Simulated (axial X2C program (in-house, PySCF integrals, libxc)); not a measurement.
# A two-component session on AsF⁺: EOM-EA-CCSD levels

Aim: EOM-EA-CCSD levels of AsF⁺, with spin–orbit coupling in the Hamiltonian from the start.

Method: two-component X2C with atomic mean-field terms, As dyall-acv3z, F dyall-av3z; program: an in-house X2C program for linear molecules on PySCF integrals.

All values are calculated.

### Step 1. The job

task.json reads:

```json
{
 "zs": [
  33,
  9
 ],
 "q": 1,
 "bas": [
  "dyall-acv3z",
  "dyall-av3z"
 ],
 "r0": 1.85,
 "eom": "ea",
 "thr": -2.0,
 "nmax": 92,
 "grid": [
  1,
  0.96,
  1.045,
  0.92,
  1.09,
  1.15
 ]
}
```

Keys: zs atomic numbers; q charge; bas basis sets; r0 starting distance in Å; eom kind of EOM run; thr threshold in hartree for freezing inner shells (an s shell follows its p shell); nmax most natural virtual spinors; grid distances as factors.

On the command line:

```console
> python soeom.py task.json out
```

Nuclei are Gaussian, cores are contracted, and the Gaunt term is on.

### Step 2. EOM-EA-CCSD at 1.661 Å

Reference: the closed shell AsF²⁺; 10 electrons correlated, 92 virtual spinors; roots sought by Ω: 1/2: 5, 3/2: 4, 5/2: 2, 7/2: 1.

Output:

```text
two-component X2C + atomic mean field  HF
basis functions 173  fitting functions 939  grid points 5078
iter        total energy     max residual
   1      -2356.913001327     2.09e-01
   2      -2356.942992244     1.17e-02
   3      -2356.944279116     9.04e-03
   4      -2356.945218077     2.59e-03
   5      -2356.945327596     7.88e-04
   6      -2356.945349545     5.21e-04
   7      -2356.945358443     1.21e-04
   8      -2356.945359012     2.13e-05
   9      -2356.945359024     3.73e-06
  10      -2356.945359024     1.93e-06
converged
one-electron -3442.13779991  Coulomb 1083.58019148  exact exchange -92.19707532  xc functional 0.00000000  nuclear repulsion 94.62109069  atomic mean-field constant -0.81176596
correlated 10  virtual 264  natural virtual 92  E(MP2) -0.357164694  MP2 remainder -0.039398646
iter   CCSD correlation   residual
   1     -0.302269925   1.86e-01
   2     -0.315368923   1.19e-01
   3     -0.320566688   3.29e-02
   4     -0.320752002   1.36e-02
   5     -0.320834570   5.75e-03
   6     -0.320924589   2.38e-03
   7     -0.320923816   6.76e-04
   8     -0.320923751   1.77e-04
   9     -0.320928178   6.95e-05
  10     -0.320925704   3.26e-05
  11     -0.320926639   1.60e-05
  12     -0.320926490   7.71e-06
  13     -0.320926437   3.69e-06
  14     -0.320926418   1.62e-06
(T) -0.014763777  T1 0.0473  D1 0.0738  max T2 0.061
EOM-EA-CCSD roots
2*Omega      energy/Eh   energy/eV  one-particle weight
    1      -0.64376828    -17.5178      0.966
    1      -0.48119998    -13.0941      0.962
    1      -0.39371712    -10.7136      0.000
    1      -0.31375056     -8.5376      0.985
    1      -0.26526576     -7.2182      0.043
    3      -0.63696904    -17.3328      0.966
    3      -0.39344905    -10.7063      0.000
    3      -0.31977172     -8.7014      0.348
    3      -0.24103689     -6.5589      0.671
    5      -0.31932591     -8.6893      0.349
    5      -0.24031115     -6.5392      0.667
    7      -0.14341676     -3.9026      0.001
```

T1 in the output is the amplitude norm over the root of the electron number; divide by √2 for the Lee–Taylor value.

```csv
Ω,binding energy (eV),above lowest (cm⁻¹),spinor,weight
1/2,17.518,0,"84% As pπ, 8% F pπ",0.97
3/2,17.333,1490,"84% As pπ, 8% F pπ",0.97
1/2,13.094,35680,"53% As pσ, 22% As dσ, 12% F pσ",0.96
1/2,8.538,72430,81% As sσ,0.99
3/2,6.559,88390,97% As dδ,0.67
5/2,6.539,88550,98% As dδ,0.67
```

Wall time 10 s (1 thread of Arm Neoverse V2, shared host); peak memory 0.67 GiB.

### Step 3. EOM-EA-CCSD at 1.595 Å

```csv
Ω,binding energy (eV),above lowest (cm⁻¹),spinor,weight
1/2,17.324,0,"82% As pπ, 8% F pπ",0.97
3/2,17.141,1480,"82% As pπ, 8% F pπ",0.97
1/2,12.668,37550,"51% As pσ, 25% As dσ, 9% F pσ",0.96
1/2,8.481,71320,81% As sσ,0.99
3/2,6.506,87250,"84% As pπ, 11% F pπ",0.98
5/2,6.431,87860,97% As dδ,0.64
```

Wall time 8.5 s (1 thread of Arm Neoverse V2, shared host); peak memory 0.67 GiB.

### Step 4. EOM-EA-CCSD at 1.736 Å

```csv
Ω,binding energy (eV),above lowest (cm⁻¹),spinor,weight
1/2,17.718,0,"86% As pπ, 7% F pπ",0.97
3/2,17.531,1510,"86% As pπ, 7% F pπ",0.97
1/2,13.573,33430,"54% As pσ, 19% As dσ, 14% F pσ",0.96
1/2,8.591,73620,81% As sσ,0.98
```

Run time: 10 s. Hardware: 1 thread of Arm Neoverse V2, shared host; peak memory 0.69 GiB.

### Step 5. EOM-EA-CCSD at 1.528 Å

```csv
Ω,binding energy (eV),above lowest (cm⁻¹),spinor,weight
1/2,17.115,0,"79% As pπ, 9% F pπ",0.97
3/2,16.933,1470,"79% As pπ, 9% F pπ",0.97
1/2,12.253,39210,"50% As pσ, 27% As dσ, 10% F sσ",0.96
1/2,8.412,70190,"81% As sσ, 6% As pσ",0.98
3/2,6.492,85680,"83% As pπ, 14% F pπ",0.99
5/2,6.322,87050,97% As dδ,0.60
```

Run time: 9.1 s. Hardware: 1 thread of Arm Neoverse V2, shared host; peak memory 0.69 GiB.

### Step 6. EOM-EA-CCSD at 1.810 Å

```csv
Ω,binding energy (eV),above lowest (cm⁻¹),spinor,weight
1/2,17.898,0,"88% As pπ, 6% F pπ",0.96
3/2,17.710,1510,"88% As pπ, 6% F pπ",0.96
1/2,14.036,31150,"55% As pσ, 16% F pσ, 16% As dσ",0.96
1/2,8.634,74720,80% As sσ,0.98
```

Wall time 11 s (1 thread of Arm Neoverse V2, shared host); peak memory 0.69 GiB.

### Step 7. EOM-EA-CCSD at 1.910 Å

```csv
Ω,binding energy (eV),above lowest (cm⁻¹),spinor,weight
1/2,18.104,0,90% As pπ,0.96
3/2,17.916,1510,91% As pπ,0.96
1/2,14.599,28260,"56% As pσ, 20% F pσ, 13% As dσ",0.96
1/2,8.680,76010,80% As sσ,0.98
```

It took 10 s on 1 thread of Arm Neoverse V2, shared host; peak memory 0.74 GiB.

### Step 8. Curves of the states

Energies in eV from the lowest point of the lowest state; states are followed by energy order within each Ω.

```csv
R (Å),(1)Ω=1/2,(1)Ω=3/2,(2)Ω=1/2
1.528,0.4195,0.6018,5.2813
1.595,0.0875,0.2706,4.7436
1.661,0.0000,0.1850,4.4237
1.736,0.1025,0.2892,4.2470
1.810,0.3474,0.5350,4.2091
1.910,0.8058,0.9932,4.3100
```

Constants where the minimum is well bracketed (masses 74.922 and 18.998 u):

```csv
state,Te (cm⁻¹),Re (Å),ωe (cm⁻¹)
(1)Ω=1/2,0,1.658,836
(1)Ω=3/2,1490,1.657,837
```

### Step 9. What came out

| quantity | value |
| --- | --- |
| lowest root at 1.661 Å | Ω = 1/2, 17.518 eV |
| next root led by one particle | Ω = 3/2, about 1490 cm⁻¹ higher |
| T1 of the reference | 0.033 |
| lowest state, Re and ωe | 1.658 Å, 836 cm⁻¹ |

In words: The added electron is bound by 17.52 eV in a spinor of 84% As pπ, 8% F pπ. Errors of 0.1 to 0.3 eV are usual at this size, and roots led by higher excitations are left out, so the list is incomplete, and low states of that kind can be missing. T1 or the largest double amplitude of the reference is raised, which lowers the reliability. The bond is 0.065 Å longer than in the closed-shell reference at CCSD (1.593 Å).
